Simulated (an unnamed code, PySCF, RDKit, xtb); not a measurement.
# C3H2FNa: from the formula to a structure, part 2 of 2

Only the formula C3H2FNa is given. Aim: find the structure of lowest free energy at 298.15 K, then its properties.

xtb, the unnamed code and PySCF; isolated molecules.

## (13) Density, orbitals and dipole (PBE0/def2-TZVPD)

Input file input.yaml:

```yaml
crystal:
  periodic: [false, false, false]
  atoms:
    - symbol: C
      position_ang: [1.529852, -2.315628, 1.620661]
    - symbol: C
      position_ang: [0.350238, -2.238927, 1.971681]
    - symbol: C
      position_ang: [-1.042651, -2.134257, 2.374162]
    - symbol: F
      position_ang: [-1.405844, -3.085150, 3.310497]
    - symbol: Na
      position_ang: [3.669100, -2.593890, 1.102045]
    - symbol: H
      position_ang: [-1.247502, -1.139784, 2.812465]
    - symbol: H
      position_ang: [-1.710282, -2.254641, 1.500765]
basis:
  gaussian:
    orbitals: def2-TZVPD
hamiltonian:
  xc: {name: PBE0}
output: {forces: true, orbitals: {seedname: orbitals}}
```

Command:

```sh
$ dft run input.yaml --threads 1 --pin off --max-ram 2610MiB --events-out events.jsonl --progress --plain --runs-dir runs
```

The program printed, shortened:

```text
Warning: RAYON_NUM_THREADS=1 ignored (pool sized by the plan → 1); use --threads N
Functional definition: PBE0
  name "PBE0"
[...]
1151 factors; their error is unknown
[...]
mean field -10267.50742452 eV, -377.3239382847 hartree, gradient 2.8e-5 eV, S^2 0.000000; 0 other end points of the search recorded, 0 dependent functions left out
[...]
reference -10267.50748215 eV, -377.3239404023 hartree; 20, 20 occupied and 184, 184 virtual orbitals, 1151 factors
[...]
Atom 2 at    -1.042651    -2.134257     2.374162 Å, force     0.032124     0.590782    -0.513423 eV/Å
Atom 3 at    -1.405844    -3.085150     3.310497 Å, force    -0.072425    -0.210365     0.204346 eV/Å
Atom 4 at     3.669100    -2.593890     1.102045 Å, force    -0.007668     0.000797     0.002052 eV/Å
Atom 5 at    -1.247502    -1.139784     2.812465 Å, force     0.043059    -0.304619    -0.054860 eV/Å
Atom 6 at    -1.710282    -2.254641     1.500765 Å, force     0.157050    -0.029809     0.268450 eV/Å
Dipole moment:     1.723043     0.042512    -0.644335 e Å
```

Wall time 12 s (1 thread of Arm Neoverse V1, shared host).

## (14) Frequencies after a tight-binding relaxation (GFN2-xTB)

Input file start.xyz:

```xyz
7
c316a
C      1.529852    -2.315628     1.620661
C      0.350238    -2.238927     1.971681
C     -1.042651    -2.134257     2.374162
F     -1.405844    -3.085150     3.310497
Na     3.669100    -2.593890     1.102045
H     -1.247502    -1.139784     2.812465
H     -1.710282    -2.254641     1.500765
```

Command:

```sh
$ xtb start.xyz --gfn 2 --ohess tight
```

The program printed, shortened:

```text
[...]
         ::                     SUMMARY                     ::
         :::::::::::::::::::::::::::::::::::::::::::::::::::::
         :: total energy             -12.295762506127 Eh    ::
         :: gradient norm              0.000169290726 Eh/a0 ::
         :: HOMO-LUMO gap              2.672722253219 eV    ::
         ::.................................................::
         :: SCC energy               -12.466068397873 Eh    ::
         :: -> isotropic ES            0.057187412433 Eh    ::
         :: -> anisotropic ES          0.005085587319 Eh    ::
         :: -> anisotropic XC          0.001362218734 Eh    ::
         :: -> dispersion             -0.002881942152 Eh    ::
         :: repulsion energy           0.170305891745 Eh    ::
         :: add. restraining           0.000000000000 Eh    ::
         :: total charge              -0.000000000000 e     ::
         :::::::::::::::::::::::::::::::::::::::::::::::::::::
[...]
          | TOTAL ENERGY              -12.295762506127 Eh   |
          | TOTAL ENTHALPY            -12.251574781192 Eh   |
          | TOTAL FREE ENERGY         -12.289371703559 Eh   |
          | GRADIENT NORM               0.000169291436 Eh/α |
[...]
```

## (15) Electronic excitations (TD-CAM-B3LYP/def2-SVPD)

An in-house driver calls PySCF's response routines at TD-CAM-B3LYP/def2-SVPD; it has no typed input.

The program printed:

```text
coarse grid: 7208 points
cycle   1  E = -377.1326879171  dE =  3.848e-01  |g| = 6.037e-01  |ddm| = 6.227e+00
cycle   2  E = -377.0883064327  dE =  4.438e-02  |g| = 7.765e-01  |ddm| = 2.674e+00
cycle   3  E = -377.2195719133  dE = -1.313e-01  |g| = 1.146e-01  |ddm| = 9.850e-01
cycle   4  E = -377.2225424285  dE = -2.971e-03  |g| = 4.330e-02  |ddm| = 2.647e-01
cycle   5  E = -377.2229678302  dE = -4.254e-04  |g| = 1.247e-02  |ddm| = 8.919e-02
cycle   6  E = -377.2229998085  dE = -3.198e-05  |g| = 3.042e-03  |ddm| = 2.530e-02
cycle   7  E = -377.2230022778  dE = -2.469e-06  |g| = 4.910e-04  |ddm| = 8.068e-03
final grid: 67288 points
cycle   8  E = -377.2720152338  dE = -1.276e-05  |g| = 3.022e-03  |ddm| = 9.532e-02
cycle   9  E = -377.2720140544  dE =  1.179e-06  |g| = 4.038e-03  |ddm| = 9.684e-03
cycle  10  E = -377.2720169308  dE = -2.876e-06  |g| = 4.121e-04  |ddm| = 3.274e-03
cycle  11  E = -377.2720169642  dE = -3.342e-08  |g| = 2.202e-04  |ddm| = 1.038e-03
cycle  12  E = -377.2720169763  dE = -1.202e-08  |g| = 5.494e-05  |ddm| = 3.807e-04
cycle  13  E = -377.2720169771  dE = -8.245e-10  |g| = 8.323e-06  |ddm| = 1.335e-04
converged SCF energy = -377.2720169771

Static polarisability (au): isotropic 52.073, principal 38.949 40.289 76.982

Singlet excitations
state   eV       nm        f      main configurations
  1   3.8312    323.6   0.00543   H->L 0.96
  2   4.1851    296.3   0.00518   H-1->L 0.96
  3   4.9745    249.2   0.00000   H->L+1 0.60, H->L+5 0.27
  4   5.0283    246.6   0.15832   H-2->L 0.93
  5   5.2665    235.4   0.02701   H->L+2 0.61, H-1->L+1 0.18
  6   5.5070    225.1   0.00002   H-1->L+2 0.81, H-1->L+6 0.10
  7   5.7387    216.0   0.16545   H-1->L+1 0.60, H->L+2 0.29
  8   5.8402    212.3   0.02067   H->L+3 0.65, H->L+4 0.18

Triplet excitations (Tamm-Dancoff, eV): 3.7777 4.1306 4.5092
```

The roots found:

```csv
excited state,energy (eV),strength
1,3.831,0.0054
2,4.185,0.0052
3,4.974,0.0000
4,5.028,0.1583
5,5.266,0.0270
6,5.507,0.0000
7,5.739,0.1655
8,5.840,0.0207
```

## (16) NMR shieldings (GIAO PBE0/pcSseg-1)

An in-house driver calls PySCF's response routines at GIAO PBE0/pcSseg-1; it has no typed input.

The program printed:

```text
coarse grid: 7208 points
cycle   1  E = -377.0757964824  dE =  4.061e-01  |g| = 6.275e-01  |ddm| = 2.847e+00
cycle   2  E = -376.9403663168  dE =  1.354e-01  |g| = 9.564e-01  |ddm| = 1.559e+00
cycle   3  E = -377.1565920385  dE = -2.162e-01  |g| = 2.339e-01  |ddm| = 9.005e-01
cycle   4  E = -377.1705256427  dE = -1.393e-02  |g| = 4.347e-02  |ddm| = 1.961e-01
cycle   5  E = -377.1708920258  dE = -3.664e-04  |g| = 1.077e-02  |ddm| = 3.734e-02
cycle   6  E = -377.1709155556  dE = -2.353e-05  |g| = 3.892e-03  |ddm| = 1.287e-02
cycle   7  E = -377.1709190619  dE = -3.506e-06  |g| = 8.395e-04  |ddm| = 3.445e-03
final grid: 67288 points
cycle   8  E = -377.2092343368  dE = -1.580e-05  |g| = 5.925e-03  |ddm| = 2.237e-02
cycle   9  E = -377.2092284503  dE =  5.886e-06  |g| = 8.125e-03  |ddm| = 1.118e-02
cycle  10  E = -377.2092407188  dE = -1.227e-05  |g| = 1.797e-03  |ddm| = 6.009e-03
cycle  11  E = -377.2092414451  dE = -7.263e-07  |g| = 4.971e-04  |ddm| = 1.543e-03
cycle  12  E = -377.2092415008  dE = -5.561e-08  |g| = 1.033e-04  |ddm| = 4.373e-04
cycle  13  E = -377.2092415027  dE = -1.942e-09  |g| = 1.833e-05  |ddm| = 8.136e-05
cycle  14  E = -377.2092415028  dE = -7.492e-11  |g| = 3.621e-06  |ddm| = 2.262e-05
converged SCF energy = -377.2092415028

GIAO shielding tensors (ppm)
atom      isotropic    diamagn.    paramagn.     s11        s22        s33       span
  0 C       57.829     271.250    -213.421    -39.012    -13.828    226.328    265.341
  1 C       75.850     267.574    -191.724    -39.154    -35.471    302.176    341.330
  2 C      112.055     245.802    -133.747     83.458     87.130    165.578     82.119
  3 F      407.991     455.400     -47.409    363.777    404.657    455.538     91.761
  4 Na     562.856     629.917     -67.061    529.127    531.403    628.039     98.913
  5 H       26.495      29.661      -3.166     21.958     27.295     30.233      8.275
  6 H       26.495      30.027      -3.532     21.958     27.295     30.233      8.275
```

Isotropic shieldings, averaged over atoms that the bond graph makes equivalent (absolute, not shifts):

```csv
atoms,shielding (ppm)
C1,57.8
C2,75.9
C3,112.1
F4,408.0
Na5,562.9
"H6, H7",26.50
```

## (17) The cation at the same geometry (PBE0/def2-TZVPD)

Input file input.yaml:

```yaml
crystal:
  periodic: [false, false, false]
  atoms:
    - {symbol: C, position_ang: [1.529852, -2.315628, 1.620661]}
    - {symbol: C, position_ang: [0.350238, -2.238927, 1.971681]}
    - {symbol: C, position_ang: [-1.042651, -2.134257, 2.374162]}
    - {symbol: F, position_ang: [-1.405844, -3.085150, 3.310497]}
    - {symbol: Na, position_ang: [3.669100, -2.593890, 1.102045]}
    - {symbol: H, position_ang: [-1.247502, -1.139784, 2.812465]}
    - {symbol: H, position_ang: [-1.710282, -2.254641, 1.500765]}
basis:
  gaussian: {orbitals: def2-TZVPD}
magnetization: {spin_polarized: true, initial_magnetization: 1}
hamiltonian: {xc: {name: PBE0}}
total_charge: 1
```

Command:

```sh
$ dft run input.yaml --threads 1 --pin off --max-ram 2610MiB --events-out events.jsonl --progress --plain --runs-dir runs
```

The program printed, shortened:

```text
Warning: RAYON_NUM_THREADS=1 ignored (pool sized by the plan → 1); use --threads N
Functional definition: PBE0
  name "PBE0"
[...]
1151 factors; their error is unknown
[...]
mean field -10259.49153226 eV, -377.0293596775 hartree, gradient 1.2e-5 eV, S^2 0.752747; 4 other end points of the search recorded, 0 dependent functions left out
reference -10259.49157046 eV, -377.0293610812 hartree; 20, 19 occupied and 184, 185 virtual orbitals, 1151 factors
Total energy: -10259.49157046 eV, -377.0293610812 hartree
```

It took 44 s on 1 thread of Arm Neoverse V1, shared host; peak memory 0.72 GiB.

Difference from the parent: 8.02 eV.

## (18) The anion at the same geometry (PBE0/def2-TZVPD)

input.yaml: that of step 17 with these lines changed.

```diff
@@ -11,5 +11,11 @@
 basis:
-  gaussian: {orbitals: def2-TZVPD}
-magnetization: {spin_polarized: true, initial_magnetization: 1}
-hamiltonian: {xc: {name: PBE0}}
-total_charge: 1
+  gaussian:
+    orbitals: def2-TZVPD
+hamiltonian:
+  xc: pbe0
+total_charge: -1
+scf:
+  lower_state_search: off
+magnetization:
+  spin_polarized: true
+  initial_magnetization: 1
```

Command:

```sh
$ dft run input.yaml --threads 1 --pin off --max-ram 2610MiB --events-out events.jsonl --progress --plain --runs-dir runs
```

The program printed, shortened:

```text
Warning: RAYON_NUM_THREADS=1 ignored (pool sized by the plan → 1); use --threads N
Functional definition: PBE0
  name "PBE0"
[...]
1151 factors; their error is unknown
[...]
mean field -10268.19447682 eV, -377.3491869911 hartree, gradient 7.7e-6 eV, S^2 0.750103; 0 other end points of the search recorded, 0 dependent functions left out
reference -10268.19458029 eV, -377.3491907934 hartree; 21, 20 occupied and 183, 184 virtual orbitals, 1151 factors
Total energy: -10268.19458029 eV, -377.3491907934 hartree
Checks for a lower state left out: stability, starts, cluster_reference, orbital_swaps, neighbouring_geometries, increment
```

It took 11 s on 1 thread of Arm Neoverse V1, shared host.

Parent less the species with the added electron: 0.69 eV.

## (19) The triplet at the same geometry (PBE0/def2-TZVPD)

input.yaml: that of step 18 with these lines changed.

```diff
@@ -11,11 +11,4 @@
 basis:
-  gaussian:
-    orbitals: def2-TZVPD
-hamiltonian:
-  xc: pbe0
-total_charge: -1
-scf:
-  lower_state_search: off
-magnetization:
-  spin_polarized: true
-  initial_magnetization: 1
+  gaussian: {orbitals: def2-TZVPD}
+magnetization: {spin_polarized: true, initial_magnetization: 2}
+hamiltonian: {xc: pbe0}
```

Command:

```sh
$ dft run input.yaml --threads 1 --pin off --max-ram 2610MiB --events-out events.jsonl --progress --plain --runs-dir runs
```

The program printed, shortened:

```text
Warning: RAYON_NUM_THREADS=1 ignored (pool sized by the plan → 1); use --threads N
Functional definition: PBE0
  name "PBE0"
[...]
1151 factors; their error is unknown
[...]
mean field -10263.42703212 eV, -377.1739866298 hartree, gradient 4.4e-6 eV, S^2 2.003800; 8 other end points of the search recorded, 0 dependent functions left out
reference -10263.42708285 eV, -377.1739884939 hartree; 21, 19 occupied and 183, 185 virtual orbitals, 1151 factors
Total energy: -10263.42708285 eV, -377.1739884939 hartree
```

Run time: 4.7 min. Hardware: 1 thread of Arm Neoverse V1, shared host; peak memory 0.78 GiB.

It lies 4.08 eV above the singlet.

## (20) Stability of the closed-shell solution (PBE0/def2-SVP)

Input file input.xyz:

```xyz
7

C      1.529852    -2.315628     1.620661
C      0.350238    -2.238927     1.971681
C     -1.042651    -2.134257     2.374162
F     -1.405844    -3.085150     3.310497
Na     3.669100    -2.593890     1.102045
H     -1.247502    -1.139784     2.812465
H     -1.710282    -2.254641     1.500765
```

Input file input.py:

```python
from pyscf import gto, dft

mol = gto.Mole()
mol.atom = 'input.xyz'
mol.basis = 'def2-svp'
mol.max_memory = 1860
mol.verbose = 3
mol.spin = 0
mol.build()

mf = dft.RKS(mol, xc='pbe0')
mf = mf.density_fit(auxbasis='def2-universal-jkfit')
mf.max_cycle = 100
mf.grids.level = 3
mf.kernel()
if not mf.converged:
    mf = mf.newton().run(mf.mo_coeff, mf.mo_occ)

e_tot = mf.e_tot
print('E(%s) = %.9f' % ('PBE0', e_tot))
mo_i, mo_e, stable_i, stable_e = mf.stability(internal=True, external=True, return_status=True)
print('stable: internal', stable_i, 'external', stable_e)
```

Command:

```sh
$ OMP_NUM_THREADS=1 python input.py
```

The program printed:

```text
converged SCF energy = -377.010578715067
E(PBE0) = -377.010578715
<class 'pyscf.df.df_jk.DFRKS'> wavefunction is stable in the internal stability analysis
<class 'pyscf.df.df_jk.DFRKS'> wavefunction is stable in the real -> complex stability analysis
<class 'pyscf.df.df_jk.DFRKS'> wavefunction is stable in the RHF/RKS -> UHF/UKS stability analysis
stable: internal True external True
```

## (21) Outcome

What follows sums up all 2 parts.

```
                                                       quantity                                                                     value
                                         lowest structure found                                                  FCC#[C][Na], singlet, Cs
                                                  next finalist               [C]1[C]2[CH2][F][Na]12 ‡, singlet, 1.1 kcal/mol higher in G
                      share at equilibrium, among the finalists                                                                    86.2 %
                                                         funnel  78 starts, 41 minima at GFN2-xTB, 19 screening runs, 6 relaxed, 4 ranked
harmonic wavenumbers, lowest and highest (PBE0-D3(BJ)/def2-SVP)                                                          66 and 3074 cm⁻¹
                            rotational constants, same geometry                                             0.8935, 0.04308, 0.04142 cm⁻¹
                                dipole moment (PBE0/def2-TZVPD)                                                                    8.84 D
                                  HOMO energy (PBE0/def2-TZVPD)                                                                  -5.82 eV
                                  LUMO energy (PBE0/def2-TZVPD)                                                                  -1.52 eV
                                HOMO–LUMO gap (PBE0/def2-TZVPD)                                                                   4.31 eV
                     lowest excitation (TD-CAM-B3LYP/def2-SVPD)                                                       3.83 eV (f = 0.005)
                   strongest of the states computed, same level                                                       5.74 eV (f = 0.165)
            lowest triplet excitation, same level, Tamm-Dancoff                                                                   3.78 eV
                                     vertical ionisation energy                                                                   8.02 eV
                                     vertical electron affinity                                                                   0.69 eV
                                  vertical triplet less singlet                                                                  +4.08 eV
```

In words: The lowest structure found is `FCC#[C][Na]`. Its margin of 1.1 kcal/mol is inside the likely error of CCSD(T)/def2-SVP + MP2/def2-TZVPP - MP2/def2-SVP with harmonic terms (about 1.5 kcal/mol), so the order of the first two is not settled. One minimum inside the window was never screened. The search is not exhaustive (a finite list of starts, one conformer a finalist), so a lower isomer can't be ruled out. Patterns outside the rules of the enumeration were met only by chance. Bonds to the alkali or alkaline-earth atom are largely ionic, and its place along soft bends is ill-defined. The lowest isomer need not be the one that is made and kept in a bottle, which depends on barriers.

‡ marks the bonded skeleton alone, with all bonds drawn single: no Lewis structure was assigned that passes a check against the bond lengths.
